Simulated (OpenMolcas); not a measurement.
**O: a chain of runs**

Aim: a series of 9 runs (ROHF/cc-pVTZ, CASSCF(6,4)/cc-pVTZ, CASPT2(6,4)/cc-pVTZ, CASPT2[IPEA 0](6,4)/cc-pVTZ, SC-NEVPT2(6,4)/cc-pVTZ, PC-NEVPT2(6,4)/cc-pVTZ, MC-PDFT[tPBE](6,4)/cc-pVTZ, MC-PDFT[ftPBE](6,4)/cc-pVTZ, and more) of O. 

Program for the calculation: OpenMolcas 26.06.

### Step 1. The energy at ROHF/cc-pVTZ (run 1)

step1.inp reads:

```
&GATEWAY
BASLIB=$CurrDir
BASISSET
O.cc-pVTZ....
O1 0.000000 0.000000 0.000000 angstrom
End of Basis
&SEWARD
&SCF
UHF
SPIN=3
PRORBITALS=0
&RASSCF
FILEORB=$Project.UnaOrb
SPIN=3
NACTEL=2 0 0
INACTIVE=3
RAS2=2
OUTORBITALS=Canonical
ORBLISTING=Nothing
```

The basis set cc-pVTZ is read from a file made from the Basis Set Exchange's data (not shown).

On the command line:

```bash
$ export MOLCAS_MEM=1860
$ pymolcas step1.inp > step1.log
```

Log:

```text
--- Start Module: gateway ---
[...]
--- Stop Module: gateway /rc=_RC_ALL_IS_WELL_ ---
[...]
      Basis functions           30
[...]
--- Start Module: scf ---
[...]
       Convergence after  21 Iterations
[...]
::    Total SCF energy                                -74.8117566196
[...]
      Total spin, S                                     1.0023981051
[...]
--- Stop Module: scf /rc=_RC_ALL_IS_WELL_ ---
[...]
--- Start Module: rasscf ---
[...]
      Number of active orbitals                  2
[...]
      Spin quantum number                      1.0
[...]
      Active orbitals                            2
[...]
      Number of CSFs                             1
[...]
      Number of root(s) required                 1
[...]
      Convergence after  7 iterations
[...]
      printout of CI-coefficients larger than  0.05 for root  1
      energy=     -74.805644
      conf/sym  11     Coeff  Weight
             1  uu   1.00000 1.00000
      Natural orbitals and occupation numbers for root  1
      sym 1:   1.000000   1.000000
      ************************************************************************************************************************
      *                                                    Final results                                                     *
[...]
::    RASSCF root number  1 Total energy:    -74.80564442
[...]
      Total electronic charge=    8.000000
      Total            charge=   -0.000000
[...]
      Dipole Moment (debye):
      Origin of the operator (angstrom)=    0.0000    0.0000    0.0000
                   X=  1.2336E-13               Y= -2.3991E-14               Z=  2.5172E-13           Total=  2.8135E-13
      Quadrupole Moment (debye*angstrom):
[...]
--- Stop Module: rasscf /rc=_RC_ALL_IS_WELL_ ---
[...]
```

It took 4.2 s on 1 thread of Intel Xeon Platinum 8259CL at 2.50GHz (Skylake/Cascade Lake), shared host; peak memory 0.37 GiB.

### Step 2. The O atom: a single-point energy at CASSCF(6,4)/cc-pVTZ (run 2)

step2.input reads:

```
* O CASSCF

&GATEWAY
 BasLib=$CurrDir
 BasisSet
 O.cc-pVTZ....
 O1 0.000000 0.000000 0.000000 angstrom
 End of Basis

&SEWARD

&RASSCF
 FileOrb=$CurrDir/step1.RasOrb
 Spin=3
 Nactel=6 0 0
 Inactive=1
 Ras2=4
 OrbListing=Nothing
```

The basis set cc-pVTZ is read from a file made from the Basis Set Exchange's data (not shown).

On the command line:

```bash
$ export MOLCAS_MEM=1860
$ pymolcas step2.input > step2.log
```

Log:

```text
--- Start Module: gateway ---
[...]
--- Stop Module: gateway /rc=_RC_ALL_IS_WELL_ ---
--- Start Module: seward ---
[...]
      Basis functions           30
--- Stop Module: seward /rc=_RC_ALL_IS_WELL_ ---
[...]
--- Start Module: rasscf ---
[...]
      Number of active orbitals                  4
[...]
      Spin quantum number                      1.0
[...]
      Active orbitals                            4
[...]
      Number of CSFs                             6
[...]
      Number of root(s) required                 1
[...]
      Convergence after  4 iterations
[...]
      printout of CI-coefficients larger than  0.05 for root  1
      energy=     -74.805644
      conf/sym  1111     Coeff  Weight
             1  22uu   1.00000 1.00000
      Natural orbitals and occupation numbers for root  1
      sym 1:   2.000000   2.000000   1.000000   1.000000
      ************************************************************************************************************************
      *                                                    Final results                                                     *
[...]
::    RASSCF root number  1 Total energy:    -74.80564442
[...]
      Total electronic charge=    8.000000
      Total            charge=   -0.000000
[...]
      Dipole Moment (debye):
      Origin of the operator (angstrom)=    0.0000    0.0000    0.0000
                   X=  7.5123E-14               Y= -2.2756E-13               Z=  1.4133E-13           Total=  2.7821E-13
      Quadrupole Moment (debye*angstrom):
[...]
--- Stop Module: rasscf /rc=_RC_ALL_IS_WELL_ ---
[...]
```

Wall time 2.6 s (1 thread of Intel Xeon Platinum 8259CL at 2.50GHz (Skylake/Cascade Lake), shared host); peak memory 0.37 GiB.

Runs 3 to 8 aren't shown in full; the table further down has their settings and results.

### Step 3. The O atom: a single-point energy at MRCI(6,4)/cc-pVTZ (run 9)

step9.inp reads:

```
* O MRCI

&gateway
  baslib = $CurrDir
  basisset
  O.cc-pVTZ....
  O1 0.000000 0.000000 0.000000 angstrom
  End of Basis

&seward

&rasscf
  fileorb = $CurrDir/step2.RasOrb
  spin = 3
  nactel = 6 0 0
  inactive = 1
  ras2 = 4
  orblisting = Nothing

&motra
  lumorb
  frozen = 1

&guga
  electrons = 6
  spin = 3
  inactive = 0
  active = 4
  ciall = 1

&mrci
  sdci
```

The basis set cc-pVTZ is read from a file made from the Basis Set Exchange's data (not shown).

Run the same way, it converges to -74.96873 Eh (log not shown).

### Step 4. Overview of the runs

| run | level | active rule | inactive | energy (Eh) | dipole moment (D) of the reference | wall time |
| --- | --- | --- | --- | --- | --- | --- |
| 1 | ROHF/cc-pVTZ | – | – | -74.805644 | 0.00 | 4.2 s |
| 2 | CASSCF(6,4)/cc-pVTZ | full valence | 1 | -74.805644 | 0.00 | 2.6 s |
| 3 | CASPT2(6,4)/cc-pVTZ | full valence | 1 | -74.959608 | 0.00 | 3.3 s |
| 4 | CASPT2[IPEA 0](6,4)/cc-pVTZ | full valence | 1 | -74.964595 | 0.00 | 3.3 s |
| 5 | SC-NEVPT2(6,4)/cc-pVTZ | full valence | 1 | -74.944490 | 0.00 | 3.3 s |
| 6 | PC-NEVPT2(6,4)/cc-pVTZ | full valence | 1 | -74.944758 | 0.00 | 2.2 s |
| 7 | MC-PDFT[tPBE](6,4)/cc-pVTZ | full valence | 1 | -74.990108 | 0.00 | 2.5 s |
| 8 | MC-PDFT[ftPBE](6,4)/cc-pVTZ | full valence | 1 | -75.014211 | 0.00 | 2.5 s |
| 9 | MRCI(6,4)/cc-pVTZ | full valence | 1 | -74.968729 | 0.00 | 2.7 s |

### Step 5. Summary of results

| quantity | value |
| --- | --- |
| O atom, run 9: total energy | -74.96873 Eh |
| O atom, run 9: dipole moment (CASSCF density) | 0.00 D |

Below the ROHF energy at the same shape and in the same basis (cc-pVTZ): CASSCF(6,4) +0.0 mEh; CASPT2(6,4) -154.0 mEh; CASPT2[IPEA 0](6,4) -159.0 mEh; SC-NEVPT2(6,4) -138.8 mEh; PC-NEVPT2(6,4) -139.1 mEh; MRCI(6,4) -163.1 mEh. Active-space methods hold only the correlation inside their space unless a perturbation or CI step follows. All runs together took 27 s, the longest 4.2 s.
